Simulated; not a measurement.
**La3F: what a guessed cell relaxes into**

Where does this trial cell of La3F go when cell and atoms are let free?

Method: DFT PBE, scalar-relativistic, plane waves, PAW.

## Step 1: The starting structure

The structure is cubic, space group Fm-3m (No. 225). Conventional cell: a = 7.472 Å, b = 7.472 Å, c = 7.472 Å, α = 90.00°, β = 90.00°, γ = 90.00°. La (site symmetry -43m) is surrounded by 4 La at 3.24 Å and 4 F at 3.24 Å. Around La (site symmetry m-3m) lie 8 La at 3.24 Å. F (site symmetry m-3m) is surrounded by 8 La at 3.24 Å.

Coordinates:

```
La F
1.0
     0.00000    3.73618    3.73618
     3.73618    0.00000    3.73618
     3.73618    3.73618    0.00000
La F
3 1
Direct
  0.25000 0.25000 0.25000
  0.75000 0.75000 0.75000
  0.00000 0.00000 0.00000
  0.50000 0.50000 0.50000
```

The cell is invented: random cell by space group and Wyckoff sites (Fm-3m, No. 225). Its size is a rough estimate.

## Step 2: Probe: one point on a coarse mesh

File input.yaml:

```yaml
crystal:
  lattice:
    - [0.0, 3.73617504, 3.73617504]
    - [3.73617504, 0.0, 3.73617504]
    - [3.73617504, 3.73617504, 0.0]
  atoms:
    - { symbol: La, position: [0.25, 0.25, 0.25] }
    - { symbol: La, position: [0.75, 0.75, 0.75] }
    - { symbol: La, position: [0.0, 0.0, 0.0] }
    - { symbol: F, position: [0.5, 0.5, 0.5] }
basis:
  ecutwfc: 420
kpoints:
  mp_grid: { grid: [4, 4, 4] }
hamiltonian:
  xc: pbe
scf:
  occupations: { method: gaussian, width: 0.1 }
  lower_state_search: "off"
output:
  forces: true
  stress: true
  eigenvalues: true
```

Launch:

```bash
$ dft run input.yaml --threads 1 --pin off --max-ram 2560MiB --backend cpu --events-out ev --progress --plain --runs-dir out
```

Output (excerpt; [...] marks lines left out):

```text
[...]
SCF converged after 8 iterations
Free energy (F): -19556.968661 eV
[...]
E sigma→0 (E₀):  -19556.946044 eV
Entropy (-TS):   -0.045233 eV (-11.308 meV/atom)
Fermi energy:    12.419752 eV
[...]
--- Forces (eV/Å), atoms counted from 1 ---
  atom   1  La    -0.00000000     0.00000000    -0.00000000
  atom   2  La    -0.00000000     0.00000000     0.00000000
  atom   3  La    -0.00000000     0.00000000    -0.00000000
  atom   4  F      0.00000000    -0.00000000    -0.00000000
[...]
--- Stress (GPa, compression-positive) ---
        1.470237      -0.000000       0.000000
       -0.000000       1.470237       0.000000
       -0.000000      -0.000000       1.470237
  P = ⅓ Tr σ = 1.4702 GPa (14.702 kbar)
--- Band table (eV; the first three rows and the last of 8) ---
  k-point 0: bands = ["-20.5585", "-20.0423", "-19.6272", "-10.4097", "-4.5899", "-4.5899", "-4.5899", "-4.3461", "-4.3461", "-4.3461", "-3.0047", "-3.0047", "-3.0047", "7.6813", "7.6813", "7.6813", "10.4736", "10.4736", "10.6177", "13.8990", "13.8990", "13.8990", "13.9000", "13.9000"]
[...]
```

Run time: 4.2 s. Hardware: 1 thread of AMD EPYC (Zen 3), shared host; peak memory 0.37 GiB.

Read-out: pressure 1.5 GPa, largest force 0.00 eV/Å, gap on this mesh none (metal). A cheap, loose relaxation comes first.

## Step 3: A loose first relaxation

input.yaml: that of step 2 with these lines changed.

```diff
@@ -23 +23,6 @@
   eigenvalues: true
+relax:
+  adjacent_minimum: "off"
+  f_tol: 0.04
+  max_steps: 70
+  cell: { stress_tol: 0.4 }
```

Launch:

```bash
$ dft run input.yaml --threads 1 --pin off --max-ram 2560MiB --backend cpu --events-out ev --progress --plain --runs-dir out
```

Output:

```text
Warning: RAYON_NUM_THREADS=1 ignored (pool sized by the plan → 1); use --threads N
Engine: dft, x86_64-unknown-linux-gnu
Pseudopotentials: kind: paw
Pseudopotential: La, paw, valence charge 11, recommended cutoff 420 eV (normal), La.paw
Pseudopotential: F, paw, valence charge 7, recommended cutoff 420 eV (normal), F.paw
Functional definition: PBE
  parameter kappa = 0.804
  parameter beta = 0.06672455060314922
  exchange = pbe_x(kappa = kappa, mu = beta*pi^2/3)
  correlation = pbe_c(beta = beta)
Crystal: 4 atoms, lattice volume = 104.307 Å³
Basis set: ecut = 420 eV, 2085 PW (Γ), exchange–correlation on 72×72×72 points (8 copies of the dense FFT grid, shifted against one another)
Bands: 24, of which v1, the nominal top of the filled ones, is band 20 counted from 1 (19 counted from 0)
Symmetry: 48 space group operations
Space group: Fm-3m (ITA 225), of the structure as read, at distance tolerance 4.7e-5 Å
k-points: 8 of 64
Non-local potential: La, projectors of the file, l = 0: 3, l = 1: 2, l = 2: 2, l = 3: 3
Non-local potential: F, projectors of the file, l = 0: 2, l = 1: 2, l = 2: 1
PAW form: soft (Blöchl's): semilocal exchange-correlation on the pseudo side does not see the compensation charge
PAW one-centre angular grid: La, 590 points (default); XC on 64 Gauss nodes
PAW one-centre angular grid: F, 110 points (default); XC on 64 Gauss nodes
Initial density: superposition of atomic densities (neutral atoms: chi_scale 0, normalization atom), corrected by the library's trained network
Initial wavefunctions: pseudopotential atomic-orbital guess
Functional: x = pbe(κ = 0.804, μ = 0.2195149727645171), c = pbe(β = 0.06672455060314922)
SCF iter   1: F=—  HF=-19556.975331 eV  |F-HF|=—  |Δ(HF+E_count)|=         —  Δρ=5.36e-3  dr2=3.86e-2  ethr=1.77e-3  ⟨swp⟩=4.2  Hψ=925  notcnv=0
preconditioner: auto → Kerker (q_TF=auto, 2.325 Å⁻¹)  [metal: Δε(μ)=0.032 eV  Ē_g=11.041 eV  σ=0.100 eV  W_gap=0.18  n_scr=14 (ndim 8)  ℏωp=20.6 eV  f_vac=0.000  D(μ)=8.75/eV (n_scr^D=112)]
SCF iter   2: F=—  HF=-19556.970175 eV  |F-HF|=—  |Δ(HF+E_count)|=   5.16e-3  Δρ=3.29e-3  dr2=7.81e-3  ethr=9.65e-5  ⟨swp⟩=2.5  Hψ=431  notcnv=0
SCF iter   3: F=—  HF=-19556.969330 eV  |F-HF|=—  |Δ(HF+E_count)|=   8.46e-4  Δρ=1.52e-3  dr2=3.91e-3  ethr=1.95e-5  ⟨swp⟩=2.0  Hψ=316  notcnv=0
SCF iter   4: F=—  HF=-19556.968657 eV  |F-HF|=—  |Δ(HF+E_count)|=   6.73e-4  Δρ=4.06e-4  dr2=2.44e-4  ethr=9.76e-6  ⟨swp⟩=2.1  Hψ=242  notcnv=0
SCF iter   5: F=—  HF=-19556.968632 eV  |F-HF|=—  |Δ(HF+E_count)|=   2.50e-5  Δρ=1.20e-4  dr2=3.28e-5  ethr=6.11e-7  ⟨swp⟩=2.0  Hψ=322  notcnv=0
SCF iter   6: F=—  HF=-19556.968661 eV  |F-HF|=—  |Δ(HF+E_count)|=   2.91e-5  Δρ=4.00e-5  dr2=2.11e-6  ethr=8.20e-8  ⟨swp⟩=2.0  Hψ=239  notcnv=0
SCF iter   7: F=—  HF=-19556.968661 eV  |F-HF|=—  |Δ(HF+E_count)|=   2.54e-7  Δρ=1.14e-5  dr2=1.31e-7  ethr=5.27e-9  ⟨swp⟩=2.1  Hψ=336  notcnv=0
SCF iter   8: F=-19556.968661 eV  HF=-19556.968661 eV  |F-HF|=5.06e-9  |Δ(HF+E_count)|=   5.99e-8  Δρ=2.53e-6  dr2=8.97e-9  ethr=2.50e-10  ⟨swp⟩=8.5  Hψ=954  notcnv=0
SCF 1 converged in 8 iterations: F = -19556.968661 eV  dr2 = 8.97e-9
relax step   1: F+E_penalty+E_count = -19556.96866107 eV  Δ(F+E_penalty+E_count) = +0.000e0 eV  max|allowed force component| = 3.701e-17 eV/Å  Δτ_max = 0.0000 Å  P = +1.470 GPa  Ω = 104.307 Å³  (8 SCF iters, dr2 threshold 1.00e-7 eV, accepted)
Crystal: 4 atoms, lattice volume = 109.403 Å³
Basis set: ecut = 420 eV, 2109 PW (Γ), exchange–correlation on 72×72×72 points (8 copies of the dense FFT grid, shifted against one another)
Initial density: handed on by an earlier stage of this run
Initial wavefunctions: those handed on with the density
iter 1 solved again at ethr=6.05e-4 eV; its pass at ethr=3.10e-3 eV (dr2=2.42e-1 eV) is discarded
SCF iter   1: F=—  HF=-19557.051400 eV  |F-HF|=—  |Δ(HF+E_count)|=         —  Δρ=1.22e-2  dr2=2.42e-1  ethr=6.05e-4  ⟨swp⟩=1.0  Hψ=1311  notcnv=0
preconditioner: auto → Kerker (q_TF=auto, 2.307 Å⁻¹)  [metal: Δε(μ)=0.033 eV  Ē_g=11.060 eV  σ=0.100 eV  W_gap=0.18  n_scr=14 (ndim 8)  ℏωp=20.1 eV  f_vac=0.000  D(μ)=9.01/eV (n_scr^D=112)]
SCF iter   2: F=—  HF=-19557.005433 eV  |F-HF|=—  |Δ(HF+E_count)|=   4.60e-2  Δρ=6.75e-3  dr2=3.56e-2  ethr=6.05e-4  ⟨swp⟩=2.0  Hψ=357  notcnv=0
SCF iter   3: F=—  HF=-19556.998042 eV  |F-HF|=—  |Δ(HF+E_count)|=   7.39e-3  Δρ=2.50e-3  dr2=2.01e-2  ethr=8.90e-5  ⟨swp⟩=2.0  Hψ=366  notcnv=0
SCF iter   4: F=—  HF=-19556.991575 eV  |F-HF|=—  |Δ(HF+E_count)|=   6.47e-3  Δρ=9.63e-4  dr2=2.74e-3  ethr=5.03e-5  ⟨swp⟩=2.0  Hψ=234  notcnv=0
SCF iter   5: F=—  HF=-19556.990775 eV  |F-HF|=—  |Δ(HF+E_count)|=   8.01e-4  Δρ=2.62e-4  dr2=1.38e-4  ethr=6.86e-6  ⟨swp⟩=2.0  Hψ=265  notcnv=0
SCF iter   6: F=—  HF=-19556.990814 eV  |F-HF|=—  |Δ(HF+E_count)|=   3.90e-5  Δρ=6.43e-5  dr2=4.98e-6  ethr=3.45e-7  ⟨swp⟩=2.0  Hψ=355  notcnv=0
SCF iter   7: F=—  HF=-19556.990816 eV  |F-HF|=—  |Δ(HF+E_count)|=   2.86e-6  Δρ=2.18e-5  dr2=5.04e-7  ethr=1.25e-8  ⟨swp⟩=2.2  Hψ=283  notcnv=0
SCF iter   8: F=-19556.990816 eV  HF=-19556.990816 eV  |F-HF|=6.65e-9  |Δ(HF+E_count)|=   6.02e-9  Δρ=3.85e-6  dr2=1.44e-8  ethr=1.00e-9  ⟨swp⟩=8.6  Hψ=1014  notcnv=0
SCF 2 converged in 8 iterations: F = -19556.990816 eV  dr2 = 1.44e-8
relax step   2: F+E_penalty+E_count = -19556.99081643 eV  Δ(F+E_penalty+E_count) = -2.216e-2 eV  max|allowed force component| = 4.163e-17 eV/Å  Δτ_max = 0.0000 Å  P = +0.331 GPa  Ω = 109.403 Å³  energy of the carried Pulay correction = -3.866e-3 eV  (8 SCF iters, dr2 threshold 4.00e-7 eV, accepted)
Initial wavefunctions: pseudopotential atomic-orbital guess (no wavefunctions were taken with the density)
iter 1 solved again at ethr=3.83e-8 eV; its pass at ethr=3.10e-3 eV (dr2=1.53e-5 eV) is discarded
SCF iter   1: F=—  HF=-19556.995866 eV  |F-HF|=—  |Δ(HF+E_count)|=         —  Δρ=2.66e-4  dr2=1.24e-5  ethr=3.83e-8  ⟨swp⟩=5.2  Hψ=1623  notcnv=0
preconditioner: auto → Kerker (q_TF=auto, 2.307 Å⁻¹)  [metal: Δε(μ)=0.017 eV  Ē_g=10.912 eV  σ=0.100 eV  W_gap=0.10  n_scr=14 (ndim 8)  ℏωp=20.1 eV  f_vac=0.000  D(μ)=10.41/eV (n_scr^D=136)]
SCF iter   2: F=—  HF=-19556.995927 eV  |F-HF|=—  |Δ(HF+E_count)|=   6.15e-5  Δρ=1.20e-4  dr2=6.60e-6  ethr=3.10e-8  ⟨swp⟩=2.0  Hψ=314  notcnv=0
SCF iter   3: F=—  HF=-19556.995932 eV  |F-HF|=—  |Δ(HF+E_count)|=   5.08e-6  Δρ=6.56e-5  dr2=6.19e-7  ethr=1.65e-8  ⟨swp⟩=2.0  Hψ=225  notcnv=0
SCF iter   4: F=—  HF=-19556.995931 eV  |F-HF|=—  |Δ(HF+E_count)|=   1.18e-6  Δρ=2.43e-6  dr2=3.84e-9  ethr=1.55e-9  ⟨swp⟩=2.0  Hψ=308  notcnv=0
SCF iter   5: F=-19556.995931 eV  HF=-19556.995931 eV  |F-HF|=1.96e-10  |Δ(HF+E_count)|=   4.87e-9  Δρ=5.85e-7  dr2=3.70e-10  ethr=6.40e-12  ⟨swp⟩=5.8  Hψ=836  notcnv=0
SCF 3 converged in 5 iterations: F = -19556.995931 eV  dr2 = 3.70e-10
relax step   3: F+E_penalty+E_count = -19556.99593104 eV  Δ(F+E_penalty+E_count) = -5.115e-3 eV  max|allowed force component| = 3.238e-17 eV/Å  Δτ_max = 0.0000 Å  P = +0.422 GPa  Ω = 109.403 Å³  stress off target by 4.22e-1 GPa  SCF on the basis re-selected at this cell (its energy is not comparable with the rows above)  (5 SCF iters)
basis re-selected at this cell: Δ(F+E_penalty+E_count) = -5.115e-3 eV, ΔP = +0.091 GPa vs the last step (what re-selecting the basis moved, of the pressure what is left beyond the Pulay correction that the steps carried, after the strain that the cell walked since its last selection, with what the two solves' SCF thresholds leave and, on support functions, any second-order correction that the steps lacked; it is no measure of the basis error at this ecutwfc). This SCF's stress stands 4.22e-1 GPa from its target on what of the cell is left free (relax.cell.stress_tol is 4.00e-1 GPa) and its largest allowed force component is 3.24e-17 eV/Å (relax.f_tol is 4.00e-2 eV/Å): not within both, so this SCF does not close the relaxation
Crystal: 4 atoms, lattice volume = 111.414 Å³
iter 1 solved again at ethr=9.49e-5 eV; its pass at ethr=3.10e-3 eV (dr2=3.80e-2 eV) is discarded
SCF iter   1: F=—  HF=-19557.006868 eV  |F-HF|=—  |Δ(HF+E_count)|=         —  Δρ=4.87e-3  dr2=3.86e-2  ethr=9.49e-5  ⟨swp⟩=1.0  Hψ=1292  notcnv=0
preconditioner: auto → Kerker (q_TF=auto, 2.300 Å⁻¹)  [metal: Δε(μ)=0.049 eV  Ē_g=10.888 eV  σ=0.100 eV  W_gap=0.27  n_scr=14 (ndim 8)  ℏωp=19.9 eV  f_vac=0.000  D(μ)=9.41/eV (n_scr^D=112)]
SCF iter   2: F=—  HF=-19557.000151 eV  |F-HF|=—  |Δ(HF+E_count)|=   6.72e-3  Δρ=2.91e-3  dr2=5.76e-3  ethr=9.49e-5  ⟨swp⟩=2.0  Hψ=329  notcnv=0
SCF iter   3: F=—  HF=-19556.998999 eV  |F-HF|=—  |Δ(HF+E_count)|=   1.15e-3  Δρ=9.68e-4  dr2=2.93e-3  ethr=1.44e-5  ⟨swp⟩=2.0  Hψ=304  notcnv=0
SCF iter   4: F=—  HF=-19556.998169 eV  |F-HF|=—  |Δ(HF+E_count)|=   8.30e-4  Δρ=4.48e-4  dr2=6.96e-4  ethr=7.34e-6  ⟨swp⟩=1.5  Hψ=198  notcnv=0
SCF iter   5: F=—  HF=-19556.997956 eV  |F-HF|=—  |Δ(HF+E_count)|=   2.13e-4  Δρ=1.21e-4  dr2=3.43e-5  ethr=1.74e-6  ⟨swp⟩=2.0  Hψ=264  notcnv=0
SCF iter   6: F=—  HF=-19556.998000 eV  |F-HF|=—  |Δ(HF+E_count)|=   4.38e-5  Δρ=2.71e-5  dr2=8.95e-7  ethr=8.57e-8  ⟨swp⟩=2.0  Hψ=373  notcnv=0
SCF iter   7: F=-19556.998000 eV  HF=-19556.998000 eV  |F-HF|=3.37e-9  |Δ(HF+E_count)|=   5.40e-7  Δρ=6.57e-6  dr2=3.61e-8  ethr=1.00e-9  ⟨swp⟩=8.1  Hψ=1024  notcnv=0
SCF 4 converged in 7 iterations: F = -19556.998000 eV  dr2 = 3.61e-8
relax step   4: F+E_penalty+E_count = -19556.99800047 eV  Δ(F+E_penalty+E_count) = -2.069e-3 eV  max|allowed force component| = 3.600e-17 eV/Å  Δτ_max = 0.0000 Å  P = +0.165 GPa  Ω = 111.414 Å³  energy of the carried Pulay correction = -1.613e-3 eV  (7 SCF iters, dr2 threshold 4.00e-7 eV, accepted)
Basis set: ecut = 420 eV, 2109 PW (Γ), exchange–correlation on 80×80×80 points (8 copies of the dense FFT grid, shifted against one another)
iter 1 solved again at ethr=1.80e-8 eV; its pass at ethr=3.10e-3 eV (dr2=7.20e-6 eV) is discarded
SCF iter   1: F=—  HF=-19556.999939 eV  |F-HF|=—  |Δ(HF+E_count)|=         —  Δρ=1.07e-4  dr2=1.88e-6  ethr=1.80e-8  ⟨swp⟩=5.5  Hψ=1653  notcnv=0
preconditioner: auto → Kerker (q_TF=auto, 2.300 Å⁻¹)  [metal: Δε(μ)=0.033 eV  Ē_g=10.850 eV  σ=0.100 eV  W_gap=0.18  n_scr=14 (ndim 8)  ℏωp=19.9 eV  f_vac=0.000  D(μ)=10.09/eV (n_scr^D=136)]
SCF iter   2: F=—  HF=-19556.999933 eV  |F-HF|=—  |Δ(HF+E_count)|=   5.97e-6  Δρ=4.95e-5  dr2=1.07e-6  ethr=4.69e-9  ⟨swp⟩=2.0  Hψ=314  notcnv=0
SCF iter   3: F=—  HF=-19556.999934 eV  |F-HF|=—  |Δ(HF+E_count)|=   1.16e-6  Δρ=2.67e-5  dr2=1.12e-7  ethr=2.68e-9  ⟨swp⟩=2.0  Hψ=265  notcnv=0
SCF iter   4: F=-19556.999935 eV  HF=-19556.999935 eV  |F-HF|=1.44e-9  |Δ(HF+E_count)|=   3.49e-7  Δρ=1.10e-6  dr2=8.67e-10  ethr=6.40e-12  ⟨swp⟩=5.2  Hψ=1036  notcnv=0
SCF 5 converged in 4 iterations: F = -19556.999935 eV  dr2 = 8.67e-10
relax step   5: F+E_penalty+E_count = -19556.99993455 eV  Δ(F+E_penalty+E_count) = -1.934e-3 eV  max|allowed force component| = 2.747e-17 eV/Å  Δτ_max = 0.0000 Å  P = +0.177 GPa  Ω = 111.414 Å³  stress off target by 1.77e-1 GPa  SCF on the basis re-selected at this cell (its energy is not comparable with the rows above)  (4 SCF iters)
basis re-selected at this cell: Δ(F+E_penalty+E_count) = -1.934e-3 eV, ΔP = +0.012 GPa vs the last step (what re-selecting the basis moved, of the pressure what is left beyond the Pulay correction that the steps carried, after the strain that the cell walked since its last selection, with what the two solves' SCF thresholds leave and, on support functions, any second-order correction that the steps lacked; it is no measure of the basis error at this ecutwfc). The dense FFT grid was sized anew with the basis: this SCF ran on 40×40×40 points, the steps before it on 36×36×36, so part of this shift can come from that change (see relax.cell in the input reference). This SCF's stress stands 1.77e-1 GPa from its target on what of the cell is left free (relax.cell.stress_tol is 4.00e-1 GPa) and its largest allowed force component is 2.75e-17 eV/Å (relax.f_tol is 4.00e-2 eV/Å): within both
SCF converged after 4 iterations
Free energy (F): -19556.999935 eV
Harris-Foulkes:  -19556.999935 eV  (|F-HF|=1.44e-9)
Internal energy: -19556.949499 eV  (E = F + TS)
E sigma→0 (E₀):  -19556.974717 eV
Entropy (-TS):   -0.050436 eV (-12.609 meV/atom)
Fermi energy:    11.467716 eV
--- Per-component energies (eV) ---
  E_band       = -109.241474
  E_kinetic    = 791.580315
  E_local      = -1489.087822  (includes V_loc(G=0)·N_el)
  E_nonlocal   = 359.432726
  E_hartree    = 515.354299
  E_xc         = -499.546080
  E_vxc        = -547.597546  (∫ρ·V_xc dr)
  E_paw        = -16448.743232  (= ΣΔE_a)
  E_vpaw       = -254.279964  (= ΣTr[D̂ρ^β])
  E_aug_tail   = 0.002019  (compensation charges beyond the density's cutoff)
  E_ewald      = -2785.941724
  E_smearing   = -0.050436  (= −TS)
  E_closure    = -0.000000  (closes the sum)
  Σ components = -19556.999935   (vs F -19556.999935, Δ=0.00e0)
--- Forces (eV/Å), atoms counted from 1 ---
  atom   1  La     0.00000000    -0.00000000    -0.00000000
  atom   2  La     0.00000000     0.00000000    -0.00000000
  atom   3  La     0.00000000     0.00000000    -0.00000000
  atom   4  F      0.00000000    -0.00000000    -0.00000000
  max |Σ_I F_I| component: 8.33e-17 eV/Å
--- Stress (GPa, compression-positive) ---
        0.176992       0.000000       0.000000
        0.000000       0.176992       0.000000
        0.000000      -0.000000       0.176992
  P = ⅓ Tr σ = 0.1770 GPa (1.770 kbar)
--- Band table (eV; the first three rows and the last of 8) ---
  k-point 0: bands = ["-21.5096", "-21.1120", "-20.7542", "-11.0968", "-5.5073", "-5.5073", "-5.5073", "-5.2860", "-5.2860", "-5.2860", "-4.1470", "-4.1470", "-4.1470", "7.0175", "7.0175", "7.0175", "9.4871", "9.7396", "9.7396", "12.7744", "12.7744", "12.7744", "12.8087", "12.8087"]
  k-point 1: bands = ["-21.4298", "-21.1369", "-20.8187", "-11.1023", "-5.7097", "-5.6862", "-5.6862", "-5.1244", "-5.1244", "-4.8838", "-4.3117", "-4.1166", "-4.1166", "6.9837", "7.0010", "7.0010", "10.3613", "10.3613", "10.4302", "11.4295", "11.9718", "11.9718", "12.7723", "12.8986"]
  k-point 2: bands = ["-21.2996", "-21.1976", "-20.8978", "-11.1083", "-5.7885", "-5.7885", "-5.6242", "-5.0466", "-5.0466", "-5.0098", "-4.2310", "-4.0783", "-4.0783", "7.0000", "7.0000", "7.0298", "11.1197", "11.4364", "11.4364", "11.5991", "11.5991", "11.7279", "11.9928", "12.1533"]
  k-point 7: bands = ["-21.1959", "-21.1959", "-21.0089", "-11.1120", "-6.0989", "-5.6783", "-5.6783", "-5.3415", "-4.6756", "-4.6565", "-4.2074", "-4.2074", "-4.0467", "7.0502", "7.0502", "7.1092", "10.5390", "10.5390", "10.8526", "11.2150", "11.5818", "12.1095", "12.1095", "12.5319"]
--- Relaxed structure (3 steps of the walk, 3 accepted, 2 SCFs on fresh bases) ---
  F+E_penalty+E_count = -19556.99993455 eV   max|allowed force component| = 2.747e-17 eV/Å   (the final SCF, on the basis selected at the relaxed cell)
  cell:  # Å, volume = 111.4140 Å³
    - [6.178138589885903e-34, 3.8191784190030167, 3.8191784190030167]
    - [3.8191784190030167, 1.910764512335845e-35, 3.8191784190030167]
    - [3.8191784190030167, 3.8191784190030167, -1.9107645123358462e-34]
  atoms:
    - { symbol: La, position: [0.25, 0.25, 0.25] }
    - { symbol: La, position: [0.7500000000000001, 0.7500000000000001, 0.7500000000000001] }
    - { symbol: La, position: [4.827271545172654e-34, -3.2002823592023376e-34, -3.049933523535114e-34] }
    - { symbol: F, position: [0.5, 0.5, 0.5] }
```

Wall time 18 s (1 thread of AMD EPYC (Zen 3), shared host); peak memory 0.41 GiB.

The steps of the relaxation:

```
step  energy from step 1 (eV/cell)  largest force component (eV/Å)  pressure (GPa)  volume (Å³)
   1                        0.0000                          0.0000            1.47       104.31
   2                       -0.0222                          0.0000            0.33       109.40
   3                       -0.0273                          0.0000            0.42       109.40
   4                       -0.0293                          0.0000            0.17       111.41
   5                       -0.0313                          0.0000            0.18       111.41
```

Step 1 is the start. Steps 3, 5 each repeat the geometry before them on a plane-wave basis chosen anew, so the energy can jump there without any move.

Lengths and angles in the start's conventional setting:

|  | before | after | change |
| --- | --- | --- | --- |
| a (Å) | 7.472 | 7.638 | +2.2 % |
| b (Å) | 7.472 | 7.638 | +2.2 % |
| c (Å) | 7.472 | 7.638 | +2.2 % |
| volume (Å³/atom) | 26.08 | 27.85 | +6.8 % |
| shortest distance (Å) | 3.236 | 3.308 | +2.2 % |
| space group (0.01 Å) | Fm-3m | Fm-3m | same |

Forces and stress were held to the start's 48 operations: a distortion of lower symmetry was not tested.

(Continued in part 2 of 2.)
